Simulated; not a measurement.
# C₂H₅BSi with the probe Li+: a probe moved round a molecule

A grid of calculations on C₂H₅BSi (SMILES B1C=C[SiH2]1) with the probe Li+, to see where the energy is lowest and how it rises around there.

The runs use an electronic-structure code; RKS PBE0-D4/def2-SVP.

## Step 1: Where the work starts

9 atoms, charge 0, spin multiplicity 1.

Atoms are counted from 1 here; the program's logs count them from 0.

Bond lengths: B1–C2 1.525 Å, B1–Si4 2.007 Å, B1–H5 1.215 Å, C2–C3 1.384 Å, C2–H6 1.104 Å, C3–Si4 1.901 Å, C3–H7 1.109 Å, Si4–H8 1.508 Å, Si4–H9 1.503 Å. Angles: C2–B1–Si4 90.1°, C2–B1–H5 128.0°, Si4–B1–H5 137.2°, B1–C2–C3 93.6°, B1–C2–H6 135.9°, C3–C2–H6 126.5°, C2–C3–Si4 99.2°, C2–C3–H7 125.0°, Si4–C3–H7 135.6°, B1–Si4–C3 65.7°, B1–Si4–H8 126.9°, B1–Si4–H9 118.3°, C3–Si4–H8 118.8°, C3–Si4–H9 110.7°, H8–Si4–H9 108.9°.

Coordinates:

```xyz
9
charge 0, multiplicity 1
B    -0.7253    0.8594   -0.4989
C     0.7031    1.0609   -0.0039
C     0.9676   -0.2960    0.0537
Si   -0.7892   -0.9323    0.4036
H    -1.2801    1.4100   -1.4291
H     1.4493    1.8739   -0.0433
H     1.9526   -0.7613   -0.1550
H    -1.2248   -2.2394   -0.2096
H    -1.0533   -0.9751    1.8826
```

This geometry comes from a loose relaxation at PBE in a small basis, which is not shown.

## Step 2: Relaxing the molecule

input.yaml

```yaml
crystal:
  periodic: [false, false, false]
  atoms:
    - { symbol: B, position_ang: [-0.725275, 0.85941, -0.498892] }
    - { symbol: C, position_ang: [0.703118, 1.060874, -0.003904] }
    - { symbol: C, position_ang: [0.967586, -0.295983, 0.053667] }
    - { symbol: Si, position_ang: [-0.789211, -0.932339, 0.40356] }
    - { symbol: H, position_ang: [-1.280119, 1.409992, -1.429143] }
    - { symbol: H, position_ang: [1.449278, 1.873892, -0.043342] }
    - { symbol: H, position_ang: [1.952631, -0.761325, -0.154975] }
    - { symbol: H, position_ang: [-1.22477, -2.239383, -0.209565] }
    - { symbol: H, position_ang: [-1.053258, -0.975139, 1.882603] }
basis:
  gaussian: { orbitals: def2-SVP }
hamiltonian:
  xc: pbe0
  dispersion: d4
output:
  forces: true
relax:
  f_tol: 0.003
  max_steps: 120
```

The run is started by

```console
$ dft run input.yaml --threads 1 --pin off --max-ram 2560MiB --backend cpu --events-out ev --progress --plain --runs-dir out
```

The program printed, shortened:

```text
Warning: RAYON_NUM_THREADS=1 ignored (pool sized by the plan → 1); use --threads N
[...]
Functional definition: PBE0
[...]
943 factors; integrals over basis functions are off by at most 4.5e-4 eV
[...]
mean field -10695.84346583 eV, -393.0649974663 hartree, gradient 7.1e-5 eV, S^2 0.000000; 0 other end points of the search recorded, 0 dependent functions left out
[...]
reference -10695.84349223 eV, -393.0649984363 hartree; 18, 18 occupied and 67, 67 virtual orbitals, 943 factors
relax step   1: F+E_penalty+E_count = -10695.99852113 eV  Δ(F+E_penalty+E_count) = +0.000e0 eV  max|allowed force component| = 4.228e-1 eV/Å  Δτ_max = 0.0000 Å  (25 SCF iters, accepted)
[...]
relax step   3: F+E_penalty+E_count = -10696.01169577 eV  Δ(F+E_penalty+E_count) = -1.192e-3 eV  max|allowed force component| = 5.613e-2 eV/Å  Δτ_max = 0.0078 Å  (25 SCF iters, accepted)
[...]
relax step   5: F+E_penalty+E_count = -10696.01247724 eV  Δ(F+E_penalty+E_count) = -4.200e-4 eV  max|allowed force component| = 3.072e-2 eV/Å  Δτ_max = 0.0195 Å  (30 SCF iters, accepted)
[...]
relax step   7: F+E_penalty+E_count = -10696.01271585 eV  Δ(F+E_penalty+E_count) = -2.160e-4 eV  max|allowed force component| = 1.111e-2 eV/Å  Δτ_max = 0.0026 Å  (24 SCF iters, accepted)
[...]
relax step   9: F+E_penalty+E_count = -10696.01272351 eV  Δ(F+E_penalty+E_count) = -7.224e-6 eV  max|allowed force component| = 3.431e-3 eV/Å  Δτ_max = 0.0013 Å  (20 SCF iters, accepted)
[...]
relax step  10: F+E_penalty+E_count = -10696.01272382 eV  Δ(F+E_penalty+E_count) = -3.049e-7 eV  max|allowed force component| = 1.409e-3 eV/Å  Δτ_max = 0.0004 Å  (19 SCF iters, accepted)
943 factors; integrals over basis functions are off by at most 4.3e-4 eV
mean field -10695.85750937 eV, -393.0655135567 hartree, gradient 2.1e-5 eV, S^2 0.000000; 1 other end points of the search recorded, 0 dependent functions left out
[...]
reference -10695.85753574 eV, -393.0655145259 hartree; 18, 18 occupied and 67, 67 virtual orbitals, 943 factors
Total energy: -10696.01275019 eV, -393.0712185517 hartree
Atom 0 at    -0.738854     0.863477    -0.499894 Å, force    -0.000382     0.000897    -0.000772 eV/Å
Atom 1 at     0.704010     1.036351    -0.037268 Å, force    -0.000795    -0.001409     0.000850 eV/Å
Atom 2 at     0.979101    -0.302963     0.065242 Å, force     0.001176     0.000612    -0.000661 eV/Å
Atom 3 at    -0.775345    -0.927376     0.394157 Å, force     0.000411     0.000804    -0.000093 eV/Å
Atom 4 at    -1.315050     1.447452    -1.384590 Å, force     0.000521    -0.000501     0.000501 eV/Å
Atom 5 at     1.443738     1.843623    -0.094639 Å, force    -0.000190    -0.000885    -0.000263 eV/Å
Atom 6 at     1.970418    -0.757021    -0.080794 Å, force    -0.000453     0.000701     0.000156 eV/Å
Atom 7 at    -1.210055    -2.221558    -0.221562 Å, force    -0.000156    -0.000106    -0.000119 eV/Å
Atom 8 at    -1.057982    -0.981987     1.859358 Å, force    -0.000131    -0.000114     0.000400 eV/Å
Dipole moment:     0.229713     0.012040     0.003658 e Å
```

Run time: 58 s. Hardware: 1 thread of Arm Neoverse N1, shared host; peak memory 0.16 GiB.

Relaxation path:

| step | energy from step 1 (eV) | largest force component (eV/Å) |
| --- | --- | --- |
| 1 | 0.0000 | 0.4228 |
| 2 | -0.0120 | 0.1818 |
| 3 | -0.0132 | 0.0561 |
| 4 | -0.0135 | 0.0309 |
| 5 | -0.0140 | 0.0307 |
| 6 | -0.0140 | 0.1004 |
| 7 | -0.0142 | 0.0111 |
| 8 | -0.0142 | 0.0071 |
| 9 | -0.0142 | 0.0034 |
| 10 | -0.0142 | 0.0014 |

Distances of close pairs at the start and the end, largest changes first:

| bond | before (Å) | after (Å) | change (Å) |
| --- | --- | --- | --- |
| C2–C3 | 1.384 | 1.371 | -0.012 |
| Si4–H8 | 1.508 | 1.498 | -0.010 |
| C3–Si4 | 1.901 | 1.891 | -0.010 |
| Si4–H9 | 1.503 | 1.493 | -0.010 |
| C3–H7 | 1.109 | 1.100 | -0.009 |
| B1–H5 | 1.215 | 1.207 | -0.009 |
| C2–H6 | 1.104 | 1.096 | -0.008 |
| B1–Si4 | 2.007 | 2.002 | -0.005 |

## Step 3: Reference: Li+ by itself, as typed

input.yaml

```yaml
crystal:
  periodic: [false, false, false]
  atoms:
    - { symbol: Li, position_ang: [0.0, 0.0, 0.0] }
total_charge: 1
basis:
  gaussian: { orbitals: def2-SVP }
hamiltonian:
  xc: pbe0
```

The run is started by

```console
$ dft run input.yaml --threads 1 --pin off --max-ram 2560MiB --backend cpu --events-out ev --progress --plain --runs-dir out
```

The program printed:

```text
Warning: RAYON_NUM_THREADS=1 ignored (pool sized by the plan → 1); use --threads N
Engine: dft, aarch64-unknown-linux-gnu
[... 1 set-up line as earlier in the session ...]
  parameter a = 0.25
  parameter kappa = 0.804
  parameter beta = 0.06672455060314922
  exchange = (1 - a)*pbe_x(kappa = kappa, mu = beta*pi^2/3) + a*exact_x
  correlation = pbe_c(beta = beta)
37 factors; integrals over basis functions are off by at most 3.2e-5 eV
mean field evaluation 1: about -197.5067 eV, gradient 1.5e-2 eV
mean field evaluation 2: about -197.5067 eV, gradient 1.5e-2 eV
mean field evaluation 4: about -197.5067 eV, gradient 1.0e-6 eV
mean field -197.50672057 eV, -7.2582381060 hartree, gradient 2.0e-6 eV, S^2 0.000000; 0 other end points of the search recorded, 0 dependent functions left out
reference -197.50673394 eV, -7.2582385973 hartree; 1, 1 occupied and 8, 8 virtual orbitals, 37 factors
Total energy: -197.50673394 eV, -7.2582385973 hartree
```

Wall time 0.22 s (1 thread of Arm Neoverse N1, shared host); peak memory 0.059 GiB.

## Step 4: Setting up the map

The probe is moved over a plane parallel to the molecule's main plane, 3.35 Å above it (x and y are the axes of that plane, centred on the molecule).

The axes are (1) x of the probe's Li atom: 19 values from −3.78 Å; (2) y of the probe's Li atom: 17 values from −3.36 Å.

Nothing else is relaxed (molecule and probe rigid). Energies count from molecule and probe far apart, each relaxed in its own basis (no counterpoise correction). Points are written as (first, second).

The probe Li+ moves over a plane: parallel to the molecule's main plane, 3.35 Å above it. The molecule is turned into the frame of its main axes, as the inputs below show.

Below, 3 of the grid's runs; all are launched alike.

## Step 5: Point (−0.84 Å, 0.00 Å)

input.yaml

```yaml
crystal:
  periodic: [false, false, false]
  atoms:
    - { symbol: B, position_ang: [-0.213984, 1.122406, 0.141073] }
    - { symbol: C, position_ang: [-1.06984, -0.09272, -0.20061] }
    - { symbol: C, position_ang: [-0.139289, -1.028124, 0.172273] }
    - { symbol: Si, position_ang: [1.423113, -0.001562, -0.112736] }
    - { symbol: H, position_ang: [-0.542369, 2.128926, 0.719691] }
    - { symbol: H, position_ang: [-2.143387, -0.269963, -0.335728] }
    - { symbol: H, position_ang: [-0.372224, -2.030387, 0.561391] }
    - { symbol: H, position_ang: [2.565265, -0.140869, 0.845946] }
    - { symbol: H, position_ang: [1.943273, -0.192487, -1.499337] }
    - { symbol: Li, position_ang: [-0.84, 0.0, 3.35] }
total_charge: 1
basis:
  gaussian: { orbitals: def2-SVP }
hamiltonian:
  xc: pbe0
  dispersion: d4
output:
  forces: true
```

The run is started by

```console
$ dft run input.yaml --threads 1 --pin off --max-ram 2560MiB --backend cpu --events-out ev --progress --plain --runs-dir out
```

The program printed, shortened:

```text
Warning: RAYON_NUM_THREADS=1 ignored (pool sized by the plan → 1); use --threads N
[...]
[... 1 set-up line as earlier in the session ...]
[...]
992 factors; integrals over basis functions are off by at most 1.2e-3 eV
[...]
mean field -10893.67640813 eV, -400.3352239996 hartree, gradient 2.8e-5 eV, S^2 0.000000; 0 other end points of the search recorded, 0 dependent functions left out
[...]
reference -10893.67644526 eV, -400.3352253642 hartree; 19, 19 occupied and 75, 75 virtual orbitals, 992 factors
Total energy: -10893.93023010 eV, -400.3445517851 hartree
Atom 0 at    -0.213984     1.122406     0.141073 Å, force     0.117144     0.065658    -0.146222 eV/Å
Atom 1 at    -1.069840    -0.092720    -0.200610 Å, force    -0.390197     0.175427     0.249537 eV/Å
Atom 2 at    -0.139289    -1.028124     0.172273 Å, force     0.097562    -0.257546     0.464143 eV/Å
Atom 3 at     1.423113    -0.001562    -0.112736 Å, force     0.448539     0.052692    -0.303678 eV/Å
Atom 4 at    -0.542369     2.128926     0.719691 Å, force    -0.066322     0.002872     0.196979 eV/Å
Atom 5 at    -2.143387    -0.269963    -0.335728 Å, force    -0.014481    -0.008882    -0.175991 eV/Å
Atom 6 at    -0.372224    -2.030387     0.561391 Å, force    -0.025902    -0.126448    -0.101774 eV/Å
Atom 7 at     2.565265    -0.140869     0.845946 Å, force    -0.111240     0.005872     0.083566 eV/Å
Atom 8 at     1.943273    -0.192487    -1.499337 Å, force    -0.110573     0.038112     0.088779 eV/Å
Atom 9 at    -0.840000     0.000000     3.350000 Å, force     0.055471     0.052243    -0.355338 eV/Å
Dipole moment:    -1.068986    -0.132769     2.694062 e Å
```

It took 7.1 s on 1 thread of Arm Neoverse N1, shared host; peak memory 0.17 GiB.

On the map this point reads −0.411 eV.

## Step 6: The run at (−2.52 Å, 0.84 Å)

input.yaml, as its differences from that of step 5:

```diff
@@ -12,3 +12,3 @@
     - { symbol: H, position_ang: [1.943273, -0.192487, -1.499337] }
-    - { symbol: Li, position_ang: [-0.84, 0.0, 3.35] }
+    - { symbol: Li, position_ang: [-2.52, 0.84, 3.35] }
 total_charge: 1
```

The run is started by

```console
$ dft run input.yaml --threads 1 --pin off --max-ram 2560MiB --backend cpu --events-out ev --progress --plain --runs-dir out
```

The program printed, shortened:

```text
Warning: RAYON_NUM_THREADS=1 ignored (pool sized by the plan → 1); use --threads N
[...]
[... 1 set-up line as earlier in the session ...]
[...]
992 factors; integrals over basis functions are off by at most 1.2e-3 eV
[...]
mean field -10893.56672359 eV, -400.3311931673 hartree, gradient 2.2e-5 eV, S^2 0.000000; 0 other end points of the search recorded, 0 dependent functions left out
[...]
reference -10893.56676241 eV, -400.3311945937 hartree; 19, 19 occupied and 75, 75 virtual orbitals, 992 factors
Total energy: -10893.77861368 eV, -400.3389799842 hartree
Atom 0 at    -0.213984     1.122406     0.141073 Å, force     0.039201    -0.161083    -0.124065 eV/Å
Atom 1 at    -1.069840    -0.092720    -0.200610 Å, force    -0.208135     0.180303     0.220243 eV/Å
Atom 2 at    -0.139289    -1.028124     0.172273 Å, force    -0.017644    -0.141677     0.133398 eV/Å
Atom 3 at     1.423113    -0.001562    -0.112736 Å, force     0.398045     0.021125    -0.119310 eV/Å
Atom 4 at    -0.542369     2.128926     0.719691 Å, force    -0.080340     0.105495     0.188139 eV/Å
Atom 5 at    -2.143387    -0.269963    -0.335728 Å, force    -0.056319    -0.052688    -0.128860 eV/Å
Atom 6 at    -0.372224    -2.030387     0.561391 Å, force     0.018419    -0.041851    -0.035682 eV/Å
Atom 7 at     2.565265    -0.140869     0.845946 Å, force    -0.116041     0.021030     0.032457 eV/Å
Atom 8 at     1.943273    -0.192487    -1.499337 Å, force    -0.119382     0.045818     0.052789 eV/Å
Atom 9 at    -2.520000     0.840000     3.350000 Å, force     0.142197     0.023528    -0.219109 eV/Å
Dipole moment:    -2.489793     0.531421     2.875225 e Å
```

Run time: 7.2 s. Hardware: 1 thread of Arm Neoverse N1, shared host; peak memory 0.17 GiB.

On the map this point reads −0.259 eV.

## Step 7: The run at (2.52 Å, 0.00 Å)

input.yaml, as its differences from that of step 6:

```diff
@@ -12,3 +12,3 @@
     - { symbol: H, position_ang: [1.943273, -0.192487, -1.499337] }
-    - { symbol: Li, position_ang: [-2.52, 0.84, 3.35] }
+    - { symbol: Li, position_ang: [2.52, 0.0, 3.35] }
 total_charge: 1
```

The run is started by

```console
$ dft run input.yaml --threads 1 --pin off --max-ram 2560MiB --backend cpu --events-out ev --progress --plain --runs-dir out
```

The program printed, shortened:

```text
Warning: RAYON_NUM_THREADS=1 ignored (pool sized by the plan → 1); use --threads N
[...]
[... 1 set-up line as earlier in the session ...]
[...]
992 factors; integrals over basis functions are off by at most 1.2e-3 eV
[...]
mean field -10893.79107463 eV, -400.3394379158 hartree, gradient 2.4e-5 eV, S^2 0.000000; 0 other end points of the search recorded, 0 dependent functions left out
[...]
reference -10893.79111228 eV, -400.3394392993 hartree; 19, 19 occupied and 75, 75 virtual orbitals, 992 factors
Total energy: -10894.01872435 eV, -400.3478038889 hartree
Atom 0 at    -0.213984     1.122406     0.141073 Å, force    -0.054545     0.190108     0.147061 eV/Å
Atom 1 at    -1.069840    -0.092720    -0.200610 Å, force     0.206062     0.012129     0.037717 eV/Å
Atom 2 at    -0.139289    -1.028124     0.172273 Å, force     0.083493    -0.122979     0.314145 eV/Å
Atom 3 at     1.423113    -0.001562    -0.112736 Å, force    -0.884152     0.031431    -0.844481 eV/Å
Atom 4 at    -0.542369     2.128926     0.719691 Å, force     0.028694    -0.043935     0.020960 eV/Å
Atom 5 at    -2.143387    -0.269963    -0.335728 Å, force     0.057673     0.027491    -0.089089 eV/Å
Atom 6 at    -0.372224    -2.030387     0.561391 Å, force    -0.013362    -0.027542    -0.069657 eV/Å
Atom 7 at     2.565265    -0.140869     0.845946 Å, force     0.384262    -0.072459     0.672491 eV/Å
Atom 8 at     1.943273    -0.192487    -1.499337 Å, force     0.211522    -0.001785     0.235288 eV/Å
Atom 9 at     2.520000     0.000000     3.350000 Å, force    -0.019648     0.007540    -0.424435 eV/Å
Dipole moment:     1.500396    -0.124787     2.698736 e Å
```

Run time: 7.5 s. Hardware: 1 thread of Arm Neoverse N1, shared host; peak memory 0.17 GiB.

That is −0.499 eV from the zero.

## Step 8: The map

323 points were computed. Energies in eV, from molecule and probe far apart, each relaxed in its own basis (no counterpoise correction); the table lists every other line.

| y of the probe's Li atom (Å) ↓, x of the probe's Li atom (Å) → | −3.78 | −2.94 | −2.10 | −1.26 | −0.42 | 0.42 | 1.26 | 2.10 | 2.94 | 3.78 |
| --- | --- | --- | --- | --- | --- | --- | --- | --- | --- | --- |
| 3.36 | −0.099 | −0.163 | −0.244 | −0.319 | −0.352 | −0.333 | −0.283 | −0.228 | −0.180 | −0.139 |
| 2.52 | −0.112 | −0.196 | −0.304 | −0.404 | −0.449 | −0.427 | −0.369 | −0.308 | −0.249 | −0.192 |
| 1.68 | −0.115 | −0.209 | −0.329 | −0.436 | −0.484 | −0.473 | −0.435 | −0.394 | −0.340 | −0.266 |
| 0.84 | −0.106 | −0.201 | −0.319 | −0.418 | −0.464 | −0.469 | −0.469 | −0.471 | −0.436 | −0.344 |
| 0.00 | −0.086 | −0.175 | −0.286 | −0.381 | −0.428 | −0.442 | −0.466 | −0.498 | −0.480 | −0.383 |
| −0.84 | −0.056 | −0.131 | −0.228 | −0.320 | −0.372 | −0.388 | −0.407 | −0.439 | −0.429 | −0.346 |
| −1.68 | −0.020 | −0.075 | −0.150 | −0.225 | −0.273 | −0.288 | −0.297 | −0.314 | −0.306 | −0.252 |
| −2.52 | 0.011 | −0.022 | −0.070 | −0.122 | −0.157 | −0.169 | −0.175 | −0.183 | −0.179 | −0.152 |
| −3.36 | 0.033 | 0.017 | −0.009 | −0.039 | −0.062 | −0.072 | −0.079 | −0.085 | −0.087 | −0.079 |

The largest force on an atom (eV/Å) at each point:

```csv
"y of the probe's Li atom (Å) ↓, x of the probe's Li atom (Å) →",−3.78,−2.94,−2.10,−1.26,−0.42,0.42,1.26,2.10,2.94,3.78
3.36,0.28,0.40,0.55,0.68,0.69,0.55,0.33,0.37,0.41,0.41
2.52,0.26,0.39,0.57,0.73,0.74,0.56,0.41,0.50,0.57,0.57
1.68,0.29,0.35,0.47,0.61,0.62,0.43,0.53,0.71,0.81,0.79
0.84,0.32,0.38,0.45,0.49,0.49,0.50,0.68,0.96,1.10,1.01
0.00,0.33,0.41,0.48,0.53,0.59,0.60,0.81,1.13,1.25,1.13
−0.84,0.33,0.40,0.48,0.53,0.65,0.68,0.80,1.07,1.18,1.07
−1.68,0.31,0.38,0.45,0.49,0.56,0.59,0.66,0.85,0.94,0.87
−2.52,0.28,0.34,0.39,0.43,0.43,0.44,0.50,0.61,0.66,0.64
−3.36,0.25,0.29,0.32,0.34,0.35,0.34,0.37,0.42,0.46,0.46
```

Energy (eV) at eleven even steps along the easiest path on the interpolated surface, from (2.52 Å, 0.00 Å): −0.501, −0.498, −0.492, −0.480, −0.474, −0.468, −0.468, −0.471, −0.479, −0.483, −0.486.

## Step 9: Summary of results

| quantity | value |
| --- | --- |
| lowest point | (2.52 Å, 0.00 Å) [nearest 1 H at 2.51 Å], −0.499 eV |
| highest computed point | (−3.78 Å, −3.36 Å), 0.532 eV above the lowest |
| largest force on an atom (eV/Å) | 0.25 at (−3.78 Å, −3.36 Å) to 1.25 at (2.94 Å, 0.00 Å); 1.22 at the lowest point |
| time for the whole task | 41 min on 1 thread, shared host |

In words: The lowest computed point is at (2.52 Å, 0.00 Å) [nearest 1 H at 2.51 Å], −0.499 eV from molecule and probe far apart, each relaxed in its own basis (no counterpoise correction). There is a further well near (−0.42 Å, 1.68 Å) [nearest 1 H at 2.67 Å] (0.015 eV above the lowest at that grid point). The highest computed point, (−3.78 Å, −3.36 Å), lies 0.532 eV above the lowest. On the interpolated surface the easiest way out of the lowest well to the well at (−0.42 Å, 1.68 Å) [nearest 1 H at 2.67 Å] passes a barrier of about 0.034 eV. Near the minimum the curvatures are about 0.087 and 0.15 eV/Å² along the soft and the stiff direction. No counterpoise correction was made, so wells between separate parts tend to come out somewhat too deep.
